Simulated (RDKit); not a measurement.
# One shape, several levels: Si2H2ClF3 (SMILES F[Si](F)(F)[SiH2]Cl)

Aim: a comparison of 3 runs (MMFF94, UFF, extended Hückel) of Si2H2ClF3. 

Program for the calculation: RDKit 2026.09.1.

## 1. The structure to begin with

Si2H2ClF3 has 8 atoms, charge 0, and is taken as a singlet. SMILES: `F[Si](F)(F)[SiH2]Cl`. Geometry: relaxed at PBE0-D4/def2-TZVP.

Bond lengths: F1–Si2 1.579 Å, Si2–F3 1.579 Å, Si2–F4 1.581 Å, Si2–Si5 2.334 Å, Si5–Cl6 2.051 Å, Si5–H7 1.481 Å, Si5–H8 1.481 Å. Some angles: F1–Si2–F3 107.5°, F1–Si2–F4 107.4°, F1–Si2–Si5 111.7°, F3–Si2–F4 107.4°, F3–Si2–Si5 111.7°, F4–Si2–Si5 110.9°, Si2–Si5–Cl6 107.7°, Si2–Si5–H7 110.1°, Si2–Si5–H8 110.1°, Cl6–Si5–H7 109.3°.

## 2. A single-point energy at MMFF94 (run 1)

File mol.xyz:

```xyz
8

F      0.035900    -1.523300     1.659800
Si     0.672100    -0.882400     0.364900
F      2.104000    -0.345300     0.756800
F      0.875000    -2.045100    -0.687000
Si    -0.674800     0.810300    -0.511900
Cl    -0.867100     2.262700     0.923900
H     -0.038800     1.393600    -1.716000
H     -2.014000     0.272400    -0.846300
```

File job.py:

```python
# MMFF94 energy with RDKit
import json
import numpy as np
from rdkit import Chem
from rdkit.Chem import AllChem
from rdkit.Chem import rdDetermineBonds

molecule = Chem.MolFromXYZFile("mol.xyz")
rdDetermineBonds.DetermineBonds(molecule, charge=0)
print("perceived SMILES:", Chem.MolToSmiles(Chem.RemoveHs(molecule)))
symbols = [a.GetSymbol() for a in molecule.GetAtoms()]
start = molecule.GetConformer().GetPositions().copy()

props = AllChem.MMFFGetMoleculeProperties(molecule, mmffVariant="MMFF94")
ff = AllChem.MMFFGetMoleculeForceField(molecule, props)
e = ff.CalcEnergy()
g = np.array(ff.CalcGrad()).reshape(-1, 3)
print(f"MMFF94 energy {e:.5f} kcal/mol, gradient norm {np.linalg.norm(g):.4f} kcal/mol/angstrom")
print("atom  type  charge   gradient")
for i, a in enumerate(symbols):
    print(f"{a:<2}{i + 1:<3} {props.GetMMFFAtomType(i):4d} {props.GetMMFFPartialCharge(i):8.4f}  " + " ".join(f"{c:9.4f}" for c in g[i]))
names = ["Bond", "Angle", "StretchBend", "Oop", "Torsion", "VdW", "Ele"]
terms = []
for name in names:
    for other in names:
        getattr(props, f"SetMMFF{other}Term")(other == name)
    terms.append(AllChem.MMFFGetMoleculeForceField(molecule, props).CalcEnergy())
    print(f"{name:<12} {terms[-1]:11.5f} kcal/mol")
json.dump(dict(symbols=symbols, start=start.tolist(), energy=e, gradient=g.tolist(), charges_other=[props.GetMMFFPartialCharge(i) for i in range(len(symbols))], atom_types=[str(props.GetMMFFAtomType(i)) for i in range(len(symbols))], energy_term_names=names, energy_terms=terms), open("results.json", "w"))
```

Launch:

```bash
$ python job.py
```

Output:

```text
perceived SMILES: F[Si](F)(F)[SiH2]Cl
MMFF94 energy 58.81381 kcal/mol, gradient norm 48.4768 kcal/mol/angstrom
atom  type  charge   gradient
F 1     11  -0.4110    12.8000    8.2078  -19.7095
Si2     19   1.2330    10.0060  -10.7702    8.9354
F 3     11  -0.4110   -21.5996  -11.3747   -4.6558
F 4     11  -0.4110    -1.1363   15.4954   17.6107
Si5     19   0.7701    -7.9711    8.3323   -7.3859
Cl6     12  -0.3701     3.4379   -4.4761    2.0283
H 7      5  -0.2000     0.2361   -3.8428    2.4637
H 8      5  -0.2000     4.2270   -1.5716    0.7131
Bond             0.87081 kcal/mol
Angle            0.60143 kcal/mol
StretchBend      0.20770 kcal/mol
Oop              0.00000 kcal/mol
Torsion          0.00052 kcal/mol
VdW             -0.27584 kcal/mol
Ele             57.40919 kcal/mol
```

Run time: 0.16 s. Hardware: 1 thread of Intel Xeon Platinum 8375C at 2.90GHz (Ice Lake), shared host.

## 3. A single-point energy at UFF (run 2)

mol.xyz is that of step 2.

File job.py:

```python
# UFF energy with RDKit
import json
import numpy as np
from rdkit import Chem
from rdkit.Chem import AllChem
from rdkit.Chem import rdDetermineBonds

m = Chem.MolFromXYZFile("mol.xyz")
rdDetermineBonds.DetermineBonds(m, charge=0)
print("perceived SMILES:", Chem.MolToSmiles(Chem.RemoveHs(m)))
symbols = [a.GetSymbol() for a in m.GetAtoms()]
start = m.GetConformer().GetPositions().copy()

ff = AllChem.UFFGetMoleculeForceField(m)
e = ff.CalcEnergy()
g = np.array(ff.CalcGrad()).reshape(-1, 3)
print(f"UFF energy {e:.5f} kcal/mol, gradient norm {np.linalg.norm(g):.4f} kcal/mol/angstrom")
json.dump(dict(symbols=symbols, start=start.tolist(), energy=e, gradient=g.tolist()), open("results.json", "w"))
```

Launch:

```bash
$ python job.py
```

Output:

```text
perceived SMILES: F[Si](F)(F)[SiH2]Cl
UFF energy 11.71683 kcal/mol, gradient norm 139.2265 kcal/mol/angstrom
```

Run time: 0.16 s. Hardware: 1 thread of Intel Xeon Platinum 8375C at 2.90GHz (Ice Lake), shared host.

## 4. The charge distribution at extended Hückel (run 3)

mol.xyz is that of step 3.

File job.py:

```python
import json
import numpy as np
from rdkit import Chem
from rdkit.Chem import AllChem
from rdkit.Chem import rdDetermineBonds
from rdkit.Chem import rdEHTTools

mol = Chem.MolFromXYZFile("mol.xyz")
symbols = [a.GetSymbol() for a in mol.GetAtoms()]
start = mol.GetConformer().GetPositions().copy()

ok, res = rdEHTTools.RunMol(mol, keepOverlapAndHamiltonianMatrices=True)
if not ok:
    raise RuntimeError("the extended Hueckel run failed")
eps = np.array(res.GetOrbitalEnergies())
nel = res.numElectrons
homo = (nel + 1) // 2 - 1
print(f"{res.numOrbitals} orbitals, {nel} valence electrons, sum of one-electron energies {res.totalEnergy:.4f} eV")
for i in range(max(0, homo - 8), min(len(eps), homo + 6)):
    print(f"{i + 1:4d} {eps[i]:10.4f} eV", "(HOMO)" if i == homo else "(LUMO)" if i == homo + 1 else "")
q = np.array(res.GetAtomicCharges())
print("Mulliken charges:", " ".join(f"{a}{i + 1}={c:+.3f}" for i, (a, c) in enumerate(zip(symbols, q))))
op = res.GetReducedOverlapPopulationMatrix()
pairs = [(k, i, op[i * (i + 1) // 2 + k]) for i in range(len(symbols)) for k in range(i) if abs(op[i * (i + 1) // 2 + k]) > 0.1]
print("reduced overlap populations above 0.1")
for k, i, p in pairs:
    print(f"  {symbols[k]}{k + 1}-{symbols[i]}{i + 1} {p:7.3f}")
json.dump(dict(symbols=symbols, start=start.tolist(), energy=res.totalEnergy * 23.060548, homo=eps[homo], lumo=eps[homo + 1] if homo + 1 < len(eps) else None, orbital_energies=eps.round(4).tolist(), charges_mulliken=q.tolist(), bond_orders=[[k + 1, i + 1, round(p, 4)] for k, i, p in pairs], nel=nel), open("results.json", "w"))
```

Launch:

```bash
$ python job.py
```

Output:

```text
26 orbitals, 38 valence electrons, sum of one-electron energies -810.3680 eV
  11   -18.1049 eV
  12   -17.9870 eV
  13   -17.9390 eV
  14   -17.9390 eV
  15   -15.4275 eV
  16   -14.9152 eV
  17   -14.3836 eV
  18   -13.6775 eV
  19   -12.1926 eV (HOMO)
  20     4.6607 eV (LUMO)
  21     6.2572 eV
  22    10.5068 eV
  23    18.9639 eV
  24    19.0133 eV
Mulliken charges: F1=-0.710 Si2=+2.131 F3=-0.710 F4=-0.712 Si5=+0.892 Cl6=-0.372 H7=-0.260 H8=-0.260
reduced overlap populations above 0.1
  F1-Si2   0.406
  Si2-F3   0.406
  Si2-F4   0.401
  Si2-Si5   0.856
  Si5-Cl6   0.687
  Si5-H7   0.712
  Si5-H8   0.712
```

Wall time 0.18 s (1 thread of Intel Xeon Platinum 8375C at 2.90GHz (Ice Lake), shared host).

Atomic charges (e):

```
atom  Mulliken
  F1    -0.710
 Si2    +2.131
  F3    -0.710
  F4    -0.712
 Si5    +0.892
 Cl6    -0.372
  H7    -0.260
  H8    -0.260
```

## 5. Overview of the runs

```
run            level        task  energy (Eh)  largest force (eV/Å)  wall time
  1           MMFF94      energy     0.093726                 1.079     0.16 s
  2              UFF      energy     0.018672                 3.580     0.16 s
  3  extended Hückel  properties   -29.780475                     –     0.18 s
```

## 6. Summary of results

| quantity | value |
| --- | --- |
| run 3: sum of orbital energies | -29.78047 Eh |
| run 3: HOMO energy | -12.19 eV |
| run 3: LUMO energy | 4.66 eV |
| run 3: HOMO–LUMO gap | 16.85 eV |

Force-field and semi-empirical energies have zeros of their own, so their totals don't compare. All runs together took 0.5 s, the longest 0.18 s.
